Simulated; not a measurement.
# Sb2O3: a trial structure relaxed

Aim: relax Sb2O3 from this start, Mg3P2 type (Pn-3m, No. 224), and see where it ends.

Program: an electronic-structure code. Level of theory: DFT PBE, scalar-relativistic, plane waves, PAW. These are calculated values, not measurements.

### Step 1. The starting structure

Symmetry: Pn-3m, No. 224, cubic system. Conventional cell: a = 5.625 Å, b = 5.625 Å, c = 5.625 Å, α = 90.00°, β = 90.00°, γ = 90.00°. Around Sb (site symmetry -3m) lie 6 O at 2.44 Å. O (site symmetry -42m) has 4 Sb at 2.44 Å as nearest neighbours.

As a file:

```cif
data_structure
_symmetry_space_group_name_H-M 'P 1'
_symmetry_Int_Tables_number 1
_cell_length_a 5.6250
_cell_length_b 5.6250
_cell_length_c 5.6250
_cell_angle_alpha 90.000
_cell_angle_beta 90.000
_cell_angle_gamma 90.000
_cell_volume 177.98
loop_
_atom_site_label
_atom_site_type_symbol
_atom_site_fract_x
_atom_site_fract_y
_atom_site_fract_z
_atom_site_occupancy
Sb1 Sb 0.25000 0.25000 0.25000 1
Sb2 Sb 0.25000 0.75000 0.75000 1
Sb3 Sb 0.75000 0.75000 0.25000 1
Sb4 Sb 0.75000 0.25000 0.75000 1
O1 O 0.00000 0.50000 0.50000 1
O2 O 0.00000 0.50000 0.00000 1
O3 O 0.50000 0.00000 0.50000 1
O4 O 0.00000 0.00000 0.50000 1
O5 O 0.50000 0.00000 0.00000 1
O6 O 0.50000 0.50000 0.00000 1
```

### Step 2. A first look at the start

Contents of input.yaml:

```yaml
crystal:
  lattice:
    - [5.6249652682, 0.0, 0.0]
    - [0.0, 5.6249652682, 0.0]
    - [0.0, 0.0, 5.6249652682]
  atoms:
    - { symbol: Sb, position: [0.25, 0.25, 0.25] }
    - { symbol: Sb, position: [0.25, 0.75, 0.75] }
    - { symbol: Sb, position: [0.75, 0.75, 0.25] }
    - { symbol: Sb, position: [0.75, 0.25, 0.75] }
    - { symbol: O, position: [0.0, 0.5, 0.5] }
    - { symbol: O, position: [0.0, 0.5, 0.0] }
    - { symbol: O, position: [0.5, 0.0, 0.5] }
    - { symbol: O, position: [0.0, 0.0, 0.5] }
    - { symbol: O, position: [0.5, 0.0, 0.0] }
    - { symbol: O, position: [0.5, 0.5, 0.0] }
basis:
  ecutwfc: 420
kpoints:
  mp_grid: { grid: [4, 4, 4] }
hamiltonian:
  xc: pbe
scf:
  occupations: { method: gaussian, width: 0.1 }
  lower_state_search: "off"
output:
  forces: true
  stress: true
  eigenvalues: true
```

On the command line:

```console
dft run input.yaml --threads 1 --pin off --max-ram 2560MiB --backend cpu --events-out ev --progress --plain --runs-dir out
```

Output, cut to the lines that bear on the results:

```text
Warning: RAYON_NUM_THREADS=1 ignored (pool sized by the plan → 1); use --threads N
[...]
Pseudopotentials: kind: paw
Pseudopotential: Sb, paw, valence charge 15, recommended cutoff 420 eV (normal), Sb.paw
Pseudopotential: O, paw, valence charge 6, recommended cutoff 420 eV (normal), O.paw
Functional definition: PBE
[...]
Crystal: 10 atoms, lattice volume = 177.975 Å³
Basis set: ecut = 420 eV, 3431 PW (Γ), exchange–correlation on 80×80×80 points (8 copies of the dense FFT grid, shifted against one another)
Bands: 58, of which v1, the nominal top of the filled ones, is band 48 counted from 1 (47 counted from 0)
Symmetry: 48 space group operations
Space group: Pn-3m (ITA 224), of the structure as read, at distance tolerance 5.6e-5 Å
k-points: 10 of 64
[...]
SCF iter   1: F=—  HF=-29334.243598 eV  |F-HF|=—  |Δ(HF+E_count)|=         —  Δρ=6.06e-3  dr2=1.96e-2  ethr=1.77e-3  ⟨swp⟩=5.8  Hψ=2167  notcnv=0  defer=5
[...]
SCF iter   6: F=-29334.237917 eV  HF=-29334.237917 eV  |F-HF|=2.84e-9  |Δ(HF+E_count)|=   2.25e-7  Δρ=1.35e-6  dr2=1.51e-9  ethr=1.04e-10  ⟨swp⟩=9.4  Hψ=2517  notcnv=0
[...]
SCF converged after 6 iterations
Free energy (F): -29334.237917 eV
[...]
E sigma→0 (E₀):  -29334.226775 eV
Entropy (-TS):   -0.022283 eV (-2.228 meV/atom)
Fermi energy:    7.474082 eV
[...]
--- Forces (eV/Å), atoms counted from 1 ---
  atom   1  Sb     0.00000000    -0.00000000    -0.00000000
  atom   2  Sb     0.00000000     0.00000000    -0.00000000
  atom   3  Sb     0.00000000    -0.00000000     0.00000000
  atom   4  Sb     0.00000000     0.00000000     0.00000000
  atom   5  O      0.00000000     0.00000000     0.00000000
  atom   6  O      0.00000000     0.00000000     0.00000000
  atom   7  O      0.00000000     0.00000000    -0.00000000
  atom   8  O      0.00000000     0.00000000     0.00000000
[...]
--- Stress (GPa, compression-positive) ---
      -10.526622      -0.000000       0.000000
        0.000000     -10.526622       0.000000
        0.000000       0.000000     -10.526622
  P = ⅓ Tr σ = -10.5266 GPa (-105.266 kbar)
--- Band table (eV; the first three rows and the last of 10) ---
[...]
```

Wall time 3.1 s (1 thread of Intel Xeon 6975P-C (Granite Rapids), shared host); peak memory 0.48 GiB.

The probe gives pressure -10.5 GPa, largest force 0.00 eV/Å, gap on this mesh none (metal). Stress or forces are large, so a loose relaxation on a coarse mesh comes first.

### Step 3. A loose first relaxation

input.yaml, as its differences from that of step 2:

```diff
@@ -29 +29,6 @@
   eigenvalues: true
+relax:
+  adjacent_minimum: "off"
+  f_tol: 0.04
+  max_steps: 70
+  cell: { stress_tol: 0.4 }
```

On the command line:

```console
dft run input.yaml --threads 1 --pin off --max-ram 2560MiB --backend cpu --events-out ev --progress --plain --runs-dir out
```

Output:

```text
Warning: RAYON_NUM_THREADS=1 ignored (pool sized by the plan → 1); use --threads N
Engine: dft, x86_64-unknown-linux-gnu
[... 4 set-up lines as earlier in the session ...]
  parameter kappa = 0.804
  parameter beta = 0.06672455060314922
  exchange = pbe_x(kappa = kappa, mu = beta*pi^2/3)
  correlation = pbe_c(beta = beta)
Crystal: 10 atoms, lattice volume = 177.975 Å³
Basis set: ecut = 420 eV, 3431 PW (Γ), exchange–correlation on 80×80×80 points (8 copies of the dense FFT grid, shifted against one another)
Bands: 58, of which v1, the nominal top of the filled ones, is band 48 counted from 1 (47 counted from 0)
[... 2 set-up lines as earlier in the session ...]
k-points: 10 of 64
Non-local potential: Sb, projectors of the file, l = 0: 2, l = 1: 2, l = 2: 2, l = 3: 2
Non-local potential: O, projectors of the file, l = 0: 2, l = 1: 2, l = 2: 1
PAW form: soft (Blöchl's): semilocal exchange-correlation on the pseudo side does not see the compensation charge
PAW one-centre angular grid: Sb, 590 points (default); XC on 64 Gauss nodes
PAW one-centre angular grid: O, 110 points (default); XC on 64 Gauss nodes
Initial density: superposition of atomic densities (neutral atoms: chi_scale 0, normalization atom), corrected by the library's trained network
Initial wavefunctions: pseudopotential atomic-orbital guess
Functional: x = pbe(κ = 0.804, μ = 0.2195149727645171), c = pbe(β = 0.06672455060314922)
SCF iter   1: F=—  HF=-29334.243598 eV  |F-HF|=—  |Δ(HF+E_count)|=         —  Δρ=6.06e-3  dr2=1.96e-2  ethr=1.77e-3  ⟨swp⟩=5.8  Hψ=2167  notcnv=0  defer=5
preconditioner: auto → LDOS  [metal: Δε(μ)=0.063 eV  Ē_g=9.793 eV  σ=0.100 eV  W_gap=0.32  n_scr=32 (ndim 8)  ℏωp=20.8 eV  f_vac=0.060  D(μ)=4.32/eV (n_scr^D=26)  β→1.0]
SCF iter   2: F=—  HF=-29334.239626 eV  |F-HF|=—  |Δ(HF+E_count)|=   3.97e-3  Δρ=2.16e-3  dr2=5.01e-3  ethr=2.04e-5  ⟨swp⟩=2.6  Hψ=1083  notcnv=0  defer=8
SCF iter   3: F=—  HF=-29334.238296 eV  |F-HF|=—  |Δ(HF+E_count)|=   1.33e-3  Δρ=3.09e-4  dr2=1.08e-4  ethr=5.22e-6  ⟨swp⟩=3.1  Hψ=1023  notcnv=0  defer=8
SCF iter   4: F=—  HF=-29334.238292 eV  |F-HF|=—  |Δ(HF+E_count)|=   4.78e-6  Δρ=6.86e-5  dr2=4.08e-6  ethr=1.13e-7  ⟨swp⟩=2.0  Hψ=1022  notcnv=0  defer=8
SCF iter   5: F=—  HF=-29334.237917 eV  |F-HF|=—  |Δ(HF+E_count)|=   3.74e-4  Δρ=1.81e-5  dr2=5.02e-7  ethr=4.25e-9  ⟨swp⟩=2.0  Hψ=1023  notcnv=0  defer=8
SCF iter   6: F=-29334.237917 eV  HF=-29334.237917 eV  |F-HF|=2.84e-9  |Δ(HF+E_count)|=   2.25e-7  Δρ=1.35e-6  dr2=1.51e-9  ethr=1.04e-10  ⟨swp⟩=9.4  Hψ=2517  notcnv=0
SCF 1 converged in 6 iterations: F = -29334.237917 eV  dr2 = 1.51e-9
relax step   1: F+E_penalty+E_count = -29334.23791691 eV  Δ(F+E_penalty+E_count) = +0.000e0 eV  max|allowed force component| = 5.204e-18 eV/Å  Δτ_max = 0.0000 Å  P = -10.527 GPa  Ω = 177.975 Å³  (6 SCF iters, dr2 threshold 1.00e-7 eV, accepted)
Crystal: 10 atoms, lattice volume = 153.195 Å³
Basis set: ecut = 420 eV, 2945 PW (Γ), exchange–correlation on 80×80×80 points (8 copies of the dense FFT grid, shifted against one another)
Initial density: handed on by an earlier stage of this run
Initial wavefunctions: those handed on with the density
iter 1 solved again at ethr=2.91e-4 eV; its pass at ethr=3.10e-3 eV (dr2=2.79e-1 eV) is discarded
SCF iter   1: F=—  HF=-29335.009976 eV  |F-HF|=—  |Δ(HF+E_count)|=         —  Δρ=1.43e-2  dr2=2.78e-1  ethr=2.91e-4  ⟨swp⟩=1.7  Hψ=2555  notcnv=0
preconditioner: auto → LDOS  [insulator: Δε(μ)=0.121 eV  Ē_g=20.172 eV  σ=0.100 eV  W_gap=0.57  n_scr=32 (ndim 8)  ℏωp=29.4 eV  f_vac=0.032  D(μ)=3.66/eV (n_scr^D=26)  ε∞_Penn≈3.1  β→1.0]
SCF iter   2: F=—  HF=-29334.962210 eV  |F-HF|=—  |Δ(HF+E_count)|=   4.78e-2  Δρ=7.67e-3  dr2=4.95e-2  ethr=2.90e-4  ⟨swp⟩=3.1  Hψ=1161  notcnv=0
SCF iter   3: F=—  HF=-29334.948350 eV  |F-HF|=—  |Δ(HF+E_count)|=   1.39e-2  Δρ=7.72e-4  dr2=8.90e-4  ethr=5.15e-5  ⟨swp⟩=2.0  Hψ=1160  notcnv=0  defer=3
SCF iter   4: F=—  HF=-29334.948152 eV  |F-HF|=—  |Δ(HF+E_count)|=   1.98e-4  Δρ=2.34e-4  dr2=6.32e-5  ethr=9.27e-7  ⟨swp⟩=2.0  Hψ=1074  notcnv=0  defer=4
SCF iter   5: F=—  HF=-29334.948137 eV  |F-HF|=—  |Δ(HF+E_count)|=   1.48e-5  Δρ=3.19e-5  dr2=1.98e-6  ethr=6.59e-8  ⟨swp⟩=2.0  Hψ=1050  notcnv=0  defer=4
SCF iter   6: F=-29334.948138 eV  HF=-29334.948138 eV  |F-HF|=1.99e-9  |Δ(HF+E_count)|=   1.12e-6  Δρ=4.40e-6  dr2=2.84e-8  ethr=1.04e-9  ⟨swp⟩=7.3  Hψ=2264  notcnv=0
SCF 2 converged in 6 iterations: F = -29334.948138 eV  dr2 = 2.84e-8
relax step   2: F+E_penalty+E_count = -29334.94813839 eV  Δ(F+E_penalty+E_count) = -7.102e-1 eV  max|allowed force component| = 3.255e-17 eV/Å  Δτ_max = 0.0000 Å  P = +4.075 GPa  Ω = 153.195 Å³  energy of the carried Pulay correction = +6.851e-2 eV  (6 SCF iters, dr2 threshold 1.00e-6 eV, accepted)
Crystal: 10 atoms, lattice volume = 159.386 Å³
Basis set: ecut = 420 eV, 3119 PW (Γ), exchange–correlation on 80×80×80 points (8 copies of the dense FFT grid, shifted against one another)
iter 1 solved again at ethr=2.56e-5 eV; its pass at ethr=3.10e-3 eV (dr2=2.45e-2 eV) is discarded
SCF iter   1: F=—  HF=-29334.998127 eV  |F-HF|=—  |Δ(HF+E_count)|=         —  Δρ=4.17e-3  dr2=2.47e-2  ethr=2.56e-5  ⟨swp⟩=1.9  Hψ=2480  notcnv=0
preconditioner: auto → LDOS  [insulator: Δε(μ)=0.117 eV  Ē_g=19.851 eV  σ=0.100 eV  W_gap=0.54  n_scr=32 (ndim 8)  ℏωp=28.8 eV  f_vac=0.054  D(μ)=3.95/eV (n_scr^D=26)  ε∞_Penn≈3.1  β→1.0]
SCF iter   2: F=—  HF=-29334.994123 eV  |F-HF|=—  |Δ(HF+E_count)|=   4.00e-3  Δρ=2.17e-3  dr2=3.83e-3  ethr=2.56e-5  ⟨swp⟩=3.0  Hψ=1099  notcnv=0
SCF iter   3: F=—  HF=-29334.993156 eV  |F-HF|=—  |Δ(HF+E_count)|=   9.68e-4  Δρ=2.52e-4  dr2=9.16e-5  ethr=3.99e-6  ⟨swp⟩=2.0  Hψ=1061  notcnv=0
SCF iter   4: F=—  HF=-29334.993001 eV  |F-HF|=—  |Δ(HF+E_count)|=   1.55e-4  Δρ=7.33e-5  dr2=6.70e-6  ethr=9.54e-8  ⟨swp⟩=2.0  Hψ=1061  notcnv=0
SCF iter   5: F=-29334.992999 eV  HF=-29334.992999 eV  |F-HF|=8.56e-8  |Δ(HF+E_count)|=   1.73e-6  Δρ=7.29e-6  dr2=5.46e-8  ethr=1.04e-9  ⟨swp⟩=6.9  Hψ=2410  notcnv=0
SCF 3 converged in 5 iterations: F = -29334.992999 eV  dr2 = 5.46e-8
relax step   3: F+E_penalty+E_count = -29334.99299908 eV  Δ(F+E_penalty+E_count) = -4.486e-2 eV  max|allowed force component| = 2.101e-17 eV/Å  Δτ_max = 0.0000 Å  P = -0.674 GPa  Ω = 159.386 Å³  energy of the carried Pulay correction = +5.045e-2 eV  (5 SCF iters, dr2 threshold 1.00e-6 eV, accepted)
Crystal: 10 atoms, lattice volume = 158.453 Å³
Basis set: ecut = 420 eV, 3071 PW (Γ), exchange–correlation on 80×80×80 points (8 copies of the dense FFT grid, shifted against one another)
iter 1 solved again at ethr=5.84e-7 eV; its pass at ethr=3.10e-3 eV (dr2=5.60e-4 eV) is discarded
SCF iter   1: F=—  HF=-29334.997923 eV  |F-HF|=—  |Δ(HF+E_count)|=         —  Δρ=6.06e-4  dr2=5.20e-4  ethr=5.84e-7  ⟨swp⟩=2.0  Hψ=2448  notcnv=0
preconditioner: auto → LDOS  [insulator: Δε(μ)=0.119 eV  Ē_g=19.906 eV  σ=0.100 eV  W_gap=0.55  n_scr=32 (ndim 8)  ℏωp=28.9 eV  f_vac=0.050  D(μ)=3.88/eV (n_scr^D=26)  ε∞_Penn≈3.1  β→1.0]
SCF iter   2: F=—  HF=-29334.997709 eV  |F-HF|=—  |Δ(HF+E_count)|=   2.13e-4  Δρ=3.17e-4  dr2=8.33e-5  ethr=5.42e-7  ⟨swp⟩=3.0  Hψ=1089  notcnv=0
SCF iter   3: F=—  HF=-29334.997687 eV  |F-HF|=—  |Δ(HF+E_count)|=   2.24e-5  Δρ=3.47e-5  dr2=1.75e-6  ethr=8.68e-8  ⟨swp⟩=2.0  Hψ=1061  notcnv=0
SCF iter   4: F=-29334.997686 eV  HF=-29334.997686 eV  |F-HF|=1.01e-7  |Δ(HF+E_count)|=   2.99e-7  Δρ=1.01e-5  dr2=1.28e-7  ethr=1.04e-9  ⟨swp⟩=5.7  Hψ=2236  notcnv=0
SCF 4 converged in 4 iterations: F = -29334.997686 eV  dr2 = 1.28e-7
relax step   4: F+E_penalty+E_count = -29334.99768627 eV  Δ(F+E_penalty+E_count) = -4.687e-3 eV  max|allowed force component| = 1.973e-17 eV/Å  Δτ_max = 0.0000 Å  P = -0.013 GPa  Ω = 158.453 Å³  energy of the carried Pulay correction = +5.312e-2 eV  (4 SCF iters, dr2 threshold 1.00e-6 eV, accepted)
Initial wavefunctions: pseudopotential atomic-orbital guess (no wavefunctions were taken with the density)
iter 1 solved again at ethr=3.17e-7 eV; its pass at ethr=3.10e-3 eV (dr2=3.04e-4 eV) is discarded
SCF iter   1: F=—  HF=-29334.966341 eV  |F-HF|=—  |Δ(HF+E_count)|=         —  Δρ=5.58e-4  dr2=6.84e-5  ethr=3.17e-7  ⟨swp⟩=2.7  Hψ=3359  notcnv=0
preconditioner: auto → LDOS  [insulator: Δε(μ)=0.119 eV  Ē_g=19.903 eV  σ=0.100 eV  W_gap=0.55  n_scr=32 (ndim 8)  ℏωp=28.9 eV  f_vac=0.050  D(μ)=3.89/eV (n_scr^D=26)  ε∞_Penn≈3.1  β→1.0]
SCF iter   2: F=—  HF=-29334.966355 eV  |F-HF|=—  |Δ(HF+E_count)|=   1.42e-5  Δρ=2.03e-4  dr2=4.09e-5  ethr=7.12e-8  ⟨swp⟩=2.0  Hψ=861  notcnv=0
SCF iter   3: F=—  HF=-29334.966348 eV  |F-HF|=—  |Δ(HF+E_count)|=   7.29e-6  Δρ=2.77e-5  dr2=3.81e-7  ethr=4.26e-8  ⟨swp⟩=2.0  Hψ=839  notcnv=0
SCF iter   4: F=—  HF=-29334.966347 eV  |F-HF|=—  |Δ(HF+E_count)|=   7.59e-7  Δρ=8.37e-6  dr2=5.03e-8  ethr=3.97e-10  ⟨swp⟩=2.0  Hψ=1061  notcnv=0
SCF iter   5: F=-29334.966347 eV  HF=-29334.966347 eV  |F-HF|=5.52e-9  |Δ(HF+E_count)|=   9.72e-9  Δρ=1.77e-6  dr2=5.63e-9  ethr=6.67e-12  ⟨swp⟩=3.5  Hψ=2435  notcnv=0
SCF 5 converged in 5 iterations: F = -29334.966347 eV  dr2 = 5.63e-9
relax step   5: F+E_penalty+E_count = -29334.96634736 eV  Δ(F+E_penalty+E_count) = +3.134e-2 eV  max|allowed force component| = 1.965e-17 eV/Å  Δτ_max = 0.0000 Å  P = -0.335 GPa  Ω = 158.453 Å³  stress off target by 3.35e-1 GPa  SCF on the basis re-selected at this cell (its energy is not comparable with the rows above)  (5 SCF iters)
basis re-selected at this cell: Δ(F+E_penalty+E_count) = +3.134e-2 eV, ΔP = -0.321 GPa vs the last step (what re-selecting the basis moved, of the pressure what is left beyond the Pulay correction that the steps carried, after the strain that the cell walked since its last selection, with what the two solves' SCF thresholds leave and, on support functions, any second-order correction that the steps lacked; it is no measure of the basis error at this ecutwfc). This SCF's stress stands 3.35e-1 GPa from its target on what of the cell is left free (relax.cell.stress_tol is 4.00e-1 GPa) and its largest allowed force component is 1.96e-17 eV/Å (relax.f_tol is 4.00e-2 eV/Å): within both
SCF converged after 5 iterations
Free energy (F): -29334.966347 eV
Harris-Foulkes:  -29334.966347 eV  (|F-HF|=5.52e-9)
Internal energy: -29334.946878 eV  (E = F + TS)
E sigma→0 (E₀):  -29334.956613 eV
Entropy (-TS):   -0.019469 eV (-1.947 meV/atom)
Fermi energy:    9.403014 eV
--- Per-component energies (eV) ---
  E_band       = -667.249333
  E_kinetic    = 1867.169546
  E_local      = -8099.402304  (includes V_loc(G=0)·N_el)
  E_nonlocal   = 1733.205929
  E_hartree    = 3476.068774
  E_xc         = -994.971421
  E_vxc        = -947.207596  (∫ρ·V_xc dr)
  E_paw        = -19238.596889  (= ΣΔE_a)
  E_vpaw       = -2173.168853  (= ΣTr[D̂ρ^β])
  E_aug_tail   = 0.014198  (compensation charges beyond the density's cutoff)
  E_ewald      = -8078.434711
  E_smearing   = -0.019469  (= −TS)
  E_closure    = 0.000000  (closes the sum)
  Σ components = -29334.966347   (vs F -29334.966347, Δ=0.00e0)
--- Forces (eV/Å), atoms counted from 1 ---
  atom   1  Sb    -0.00000000    -0.00000000     0.00000000
  atom   2  Sb     0.00000000     0.00000000     0.00000000
  atom   3  Sb     0.00000000     0.00000000     0.00000000
  atom   4  Sb     0.00000000     0.00000000    -0.00000000
  atom   5  O     -0.00000000     0.00000000    -0.00000000
  atom   6  O     -0.00000000     0.00000000     0.00000000
  atom   7  O      0.00000000    -0.00000000    -0.00000000
  atom   8  O      0.00000000    -0.00000000    -0.00000000
  atom   9  O      0.00000000    -0.00000000     0.00000000
  atom  10  O     -0.00000000     0.00000000     0.00000000
  max |Σ_I F_I| component: 2.31e-18 eV/Å
--- Stress (GPa, compression-positive) ---
       -0.334608       0.000000       0.000000
        0.000000      -0.334608       0.000000
        0.000000       0.000000      -0.334608
  P = ⅓ Tr σ = -0.3346 GPa (-3.346 kbar)
--- Band table (eV; the first three rows and the last of 10) ---
  k-point 0: bands = ["-19.9817", "-19.9657", "-19.9657", "-19.9554", "-19.9554", "-19.9554", "-19.9463", "-19.9463", "-19.9463", "-19.9303", "-19.9303", "-19.9303", "-19.9123", "-19.9123", "-19.8871", "-19.8871", "-19.8871", "-19.8701", "-19.8701", "-19.8701", "-9.6932", "-8.7448", "-8.7448", "-7.6784", "-7.6784", "-7.6780", "-0.2171", "-0.2171", "-0.2171", "2.8197", "3.4793", "3.4793", "3.4793", "4.5612", "4.5612", "4.5612", "6.1393", "6.1393", "6.1393", "7.0692", "7.5418", "7.5418", "7.5418", "8.0646", "8.0646", "8.0646", "8.7223", "8.7223", "8.7223", "12.2749", "12.2749", "12.2749", "12.3787", "12.3787", "14.1115", "14.1115", "14.1115", "14.9554"]
  k-point 1: bands = ["-19.9773", "-19.9611", "-19.9587", "-19.9586", "-19.9536", "-19.9536", "-19.9476", "-19.9454", "-19.9454", "-19.9336", "-19.9321", "-19.9321", "-19.9109", "-19.9083", "-19.8930", "-19.8861", "-19.8861", "-19.8783", "-19.8720", "-19.8720", "-9.5613", "-8.8806", "-8.6068", "-7.8566", "-7.7139", "-7.6965", "-0.1668", "-0.1668", "0.1697", "2.1398", "3.4456", "3.4456", "3.9998", "4.5348", "4.5348", "5.2176", "5.7717", "5.7777", "5.7777", "7.0776", "7.3350", "7.6666", "7.6666", "7.9828", "8.0199", "8.0199", "8.4679", "9.0243", "9.0243", "11.2503", "12.1529", "12.4277", "12.4277", "13.2594", "13.4327", "14.3288", "14.3288", "16.0448"]
  k-point 2: bands = ["-19.9675", "-19.9675", "-19.9524", "-19.9524", "-19.9516", "-19.9516", "-19.9442", "-19.9442", "-19.9441", "-19.9441", "-19.9345", "-19.9345", "-19.9044", "-19.9044", "-19.8955", "-19.8955", "-19.8845", "-19.8845", "-19.8744", "-19.8744", "-9.2265", "-9.2265", "-8.2514", "-8.2514", "-7.7274", "-7.7274", "-0.1135", "-0.1135", "1.0857", "1.0857", "3.3618", "3.3618", "4.6911", "4.6911", "5.3299", "5.3299", "5.3663", "5.3663", "5.6492", "5.6492", "7.6468", "7.6468", "7.8111", "7.8111", "7.9348", "7.9348", "9.3052", "9.3052", "9.5918", "9.5918", "12.4570", "12.4570", "12.5484", "12.5484", "14.7238", "14.7238", "14.7766", "14.7766"]
  k-point 9: bands = ["-19.9617", "-19.9617", "-19.9617", "-19.9596", "-19.9532", "-19.9532", "-19.9532", "-19.9504", "-19.9504", "-19.9322", "-19.9322", "-19.9322", "-19.8952", "-19.8952", "-19.8952", "-19.8911", "-19.8911", "-19.8911", "-19.8733", "-19.8733", "-8.4662", "-8.4662", "-8.4662", "-8.4509", "-8.4509", "-8.4509", "-0.6694", "1.3411", "1.3411", "1.3411", "2.8797", "4.9334", "4.9334", "4.9334", "5.0579", "5.0579", "5.2353", "5.2353", "5.2353", "6.2141", "6.2141", "6.4191", "6.4191", "6.4191", "8.9031", "8.9031", "8.9031", "10.0157", "10.3476", "10.3476", "10.3476", "10.9956", "14.8423", "14.8423", "14.8423", "15.2060", "15.2060", "15.2067"]
--- Relaxed structure (4 steps of the walk, 4 accepted, 1 SCFs on fresh bases) ---
  F+E_penalty+E_count = -29334.96634736 eV   max|allowed force component| = 1.965e-17 eV/Å   (the final SCF, on the basis selected at the relaxed cell)
  cell:  # Å, volume = 158.4530 Å³
    - [5.411281308464194, 2.0538237297567004e-33, -1.2518544638517033e-33]
    - [2.0538237297567004e-33, 5.411281308464194, -4.49383653690355e-34]
    - [-1.380249793477519e-33, -4.49383653690355e-34, 5.411281308464195]
  atoms:
    - { symbol: Sb, position: [0.25000000000000006, 0.25000000000000006, 0.25] }
    - { symbol: Sb, position: [0.25000000000000006, 0.7500000000000001, 0.7500000000000001] }
    - { symbol: Sb, position: [0.7500000000000001, 0.7500000000000001, 0.25] }
    - { symbol: Sb, position: [0.7500000000000001, 0.25000000000000006, 0.7500000000000001] }
    - { symbol: O, position: [-1.1065249160739592e-35, 0.5000000000000001, 0.5] }
    - { symbol: O, position: [3.20098666293758e-36, 0.5000000000000001, -2.5940882433364477e-35] }
    - { symbol: O, position: [0.5000000000000001, -8.203085598614221e-37, 0.5] }
    - { symbol: O, position: [-1.1065249160739613e-35, -6.526802889332323e-36, 0.5] }
    - { symbol: O, position: [0.5000000000000001, 2.032938604874007e-36, 2.791415780101693e-35] }
    - { symbol: O, position: [0.5000000000000001, 0.5000000000000001, -8.077872908706376e-37] }
```

It took 19 s on 1 thread of Intel Xeon 6975P-C (Granite Rapids), shared host; peak memory 0.5 GiB.

Step by step:

| step | E - E(step 1) (eV/cell) | largest force component (eV/Å) | pressure (GPa) | volume (Å³) |
| --- | --- | --- | --- | --- |
| 1 | 0.0000 | 0.0000 | -10.53 | 177.98 |
| 2 | -0.7102 | 0.0000 | 4.07 | 153.19 |
| 3 | -0.7551 | 0.0000 | -0.67 | 159.39 |
| 4 | -0.7598 | 0.0000 | -0.01 | 158.45 |
| 5 | -0.7284 | 0.0000 | -0.33 | 158.45 |

Step 1 is the start. Step 5 repeats the geometry before it on a plane-wave basis chosen anew for that cell, so its energy need not be comparable with the rows above.

|  | before | after | change |
| --- | --- | --- | --- |
| a (Å) | 5.625 | 5.411 | -3.8 % |
| b (Å) | 5.625 | 5.411 | -3.8 % |
| c (Å) | 5.625 | 5.411 | -3.8 % |
| volume (Å³/atom) | 17.80 | 15.85 | -11.0 % |
| shortest distance (Å) | 2.436 | 2.343 | -3.8 % |
| space group (0.01 Å) | Pn-3m | Pn-3m | same |

Forces and stress were held to the start's 48 operations: a distortion of lower symmetry was not tested.

[end of part 1 of 2]
